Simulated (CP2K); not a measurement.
**GFN2-xTB run of InN2H5 (SMILES [NH2][InH][NH2])**

Aim: the energy change on altering one bond length of InN2H5 at GFN2-xTB, from 2 runs. 

The results are computed with CP2K 2026.2.

6 further runs of the same task are left out: 3 that didn't finish, 3 set aside as unsound or not needed. Runs told in other sessions of the task aren't counted.

## Step 1: The structure to begin with

InN2H5 has 8 atoms, charge 0, and is taken as a singlet. SMILES: `[NH2][InH][NH2]`. The shape is that of a PBE0-D4/def2-TZVP optimisation.

Bond lengths: N1–In2 2.018 Å, In2–N3 2.018 Å, N1–H4 1.008 Å, N1–H5 1.008 Å, In2–H6 1.703 Å, N3–H7 1.008 Å, N3–H8 1.008 Å. Angles: N1–In2–N3 112.7°, N1–In2–H6 123.6°, N3–In2–H6 123.6°, In2–N1–H4 119.3°, In2–N1–H5 119.7°, In2–N3–H7 119.7°, In2–N3–H8 119.3°, H4–N1–H5 109.6°, H7–N3–H8 109.6°.

## Step 2: The energy at GFN2-xTB

molecule.xyz

```xyz
8

N     -0.969700     0.858000    -1.127000
In     0.248000     0.564800     0.455500
N      0.742700    -1.375200     0.709600
H     -1.482100     0.076800    -1.506600
H     -1.538200     1.689200    -1.171800
H      0.799000     1.819200     1.467500
H      1.570900    -1.614700     1.231800
H      0.629500    -2.018100    -0.059000
```

mol.inp

```
&GLOBAL
  PROJECT mol
  RUN_TYPE ENERGY
  PRINT_LEVEL MEDIUM
&END

&FORCE_EVAL
  METHOD QUICKSTEP
  &DFT
    &QS
      METHOD XTB
      EPS_DEFAULT 1.0E-10
      &XTB
        GFN_TYPE TBLITE
        &TBLITE
          METHOD GFN2
        &END
        CHECK_ATOMIC_CHARGES F
      &END
    &END
    &POISSON
      PERIODIC NONE
      POISSON_SOLVER ANALYTIC
    &END
    &SCF
      SCF_GUESS ATOMIC
      EPS_SCF 1.0E-06
      MAX_SCF 150
      ADDED_MOS 8
      &DIAGONALIZATION
        ALGORITHM STANDARD
      &END
      &MIXING
        METHOD DIRECT_P_MIXING
        ALPHA 0.4
      &END
    &END
    &PRINT
      &MOMENTS
        PERIODIC F
        REFERENCE COM
        MAX_MOMENT 1
      &END
      &MO ON
        ENERGIES T
        OCCUPATION_NUMBERS T
        NDIGITS 6
        &EACH
          QS_SCF 0
        &END
        ADD_LAST NUMERIC
      &END
      &HIRSHFELD OFF
      &END
    &END
  &END
  &SUBSYS
    &CELL
      ABC 13.1 13.8 13
      PERIODIC NONE
    &END
    &TOPOLOGY
      COORD_FILE_NAME molecule.xyz
      COORD_FILE_FORMAT XYZ
      &CENTER_COORDINATES
      &END
    &END
  &END
&END
```

Command:

```
$ OMP_NUM_THREADS=1 cp2k.psmp -i mol.inp -o mol.out
```

Log:

```text
CP2K| version string:                                       CP2K version 2026.2
[...]
 GLOBAL| Method name                                                        CP2K
[...]
 GLOBAL| Run type                                                         ENERGY
[...]
                             - Atoms:                                          8
[...]
                             - Spherical basis functions:                     22
[...]
 Number of electrons:                                                         18
[...]
  *** SCF run converged in    16 steps ***
[...]
  Fermi energy:                                                -0.28395784797564
[...]
 TB_DIPOLE| Moment [Debye]         -0.12938520      -0.29316558      -0.23633000
 TB_DIPOLE| Derivative [a.u.]       0.00000000       0.00000000       0.00000000
[...]
 ENERGY| Total FORCE_EVAL ( QS ) energy [hartree]             -9.556431270030721
[...]
```

Wall time 0.3 s (1 thread of Arm Neoverse V1, shared host).

## Step 3: The distorted shape

molecule.xyz

```xyz
8

N     -1.943841     1.092556    -2.392976
In     0.248000     0.564800     0.455500
N      0.742700    -1.375200     0.709600
H     -2.456241     0.311356    -2.772576
H     -2.512341     1.923756    -2.437776
H      0.799000     1.819200     1.467500
H      1.570900    -1.614700     1.231800
H      0.629500    -2.018100    -0.059000
```

calc.inp

```
&GLOBAL
  PROJECT calc
  RUN_TYPE ENERGY
  PRINT_LEVEL MEDIUM
&END GLOBAL

&FORCE_EVAL
  METHOD QS
  &DFT
    CHARGE 0
    MULTIPLICITY 1
    &QS
      METHOD XTB
      EPS_DEFAULT 1.0E-10
      &XTB
        GFN_TYPE TBLITE
        &TBLITE
          METHOD GFN2
        &END TBLITE
        CHECK_ATOMIC_CHARGES F
      &END XTB
    &END QS
    ! cluster boundary conditions
    &POISSON
      PERIODIC NONE
      POISSON_SOLVER ANALYTIC
    &END POISSON
    &SCF
      SCF_GUESS ATOMIC
      EPS_SCF 1.0E-06
      MAX_SCF 150
      ADDED_MOS 8
      &DIAGONALIZATION
        ALGORITHM STANDARD
      &END DIAGONALIZATION
      &MIXING
        METHOD DIRECT_P_MIXING
        ALPHA 0.4
      &END MIXING
    &END SCF
    &PRINT
      &MOMENTS
        PERIODIC F
        REFERENCE COM
        MAX_MOMENT 1
      &END MOMENTS
      &MO ON
        ENERGIES T
        OCCUPATION_NUMBERS T
        NDIGITS 6
        &EACH
          QS_SCF 0
        &END EACH
        ADD_LAST NUMERIC
      &END MO
      &HIRSHFELD OFF
      &END HIRSHFELD
    &END PRINT
  &END DFT
  &SUBSYS
    ! box in angstrom
    &CELL
      ABC [angstrom] 14.1 13.9 14.2
      PERIODIC NONE
    &END CELL
    &TOPOLOGY
      COORD_FILE_NAME molecule.xyz
      COORD_FILE_FORMAT XYZ
      &CENTER_COORDINATES
      &END CENTER_COORDINATES
    &END TOPOLOGY
  &END SUBSYS
&END FORCE_EVAL
```

Command:

```
$ OMP_NUM_THREADS=1 cp2k.psmp -i calc.inp > calc.out 2>&1
```

Log:

```text
CP2K| version string:                                       CP2K version 2026.2
[...]
 GLOBAL| Method name                                                        CP2K
[...]
 GLOBAL| Run type                                                         ENERGY
[...]
                             - Atoms:                                          8
[...]
                             - Spherical basis functions:                     22
[...]
 Number of electrons:                                                         18
[...]
  *** SCF run converged in    72 steps ***
[...]
  Fermi energy:                                                -0.33964786468717
[...]
 TB_DIPOLE| Moment [Debye]          1.94165505      -0.77825334       2.20009987
 TB_DIPOLE| Derivative [a.u.]       0.00000000       0.00000000       0.00000000
[...]
 ENERGY| Total FORCE_EVAL ( QS ) energy [hartree]             -9.452763090895862
[...]
```

Wall time 0.36 s (1 thread of Arm Neoverse V1, shared host).

## Step 4: Outcome

Level: GFN2-xTB.

| quantity | value |
| --- | --- |
| first shape: total energy | -9.55643 Eh |
| first shape: dipole moment (from atomic charges alone) | 0.40 D |
| first shape: HOMO energy | -10.09 eV |
| first shape: LUMO energy | -6.83 eV |
| first shape: HOMO–LUMO gap | 3.26 eV |
| first shape: dispersion energy | -7.83 kJ/mol |
| distorted shape: total energy | -9.45276 Eh |
| distorted shape: dipole moment (from atomic charges alone) | 3.04 D |
| distorted shape: HOMO energy | -9.33 eV |
| distorted shape: LUMO energy | -9.15 eV |
| distorted shape: HOMO–LUMO gap | 0.18 eV |
| distorted shape: dispersion energy | -6.84 kJ/mol |
| energy change with the N1–In2 bond stretched from 2.018 to 3.633 Å | 2.821 eV |

**Reading.** With the N1–In2 bond stretched from 2.018 to 3.633 Å the energy rises by 2.82 eV (272 kJ/mol). The first shape isn't relaxed at this level, so the change isn't measured from a minimum. A restricted reference can't describe the breaking bond well at this length. The dipole (first shape) comes from point charges on the atoms alone, without atomic dipoles, so it is partial. The dipole (distorted shape) comes from point charges on the atoms alone, without atomic dipoles, so it is partial.
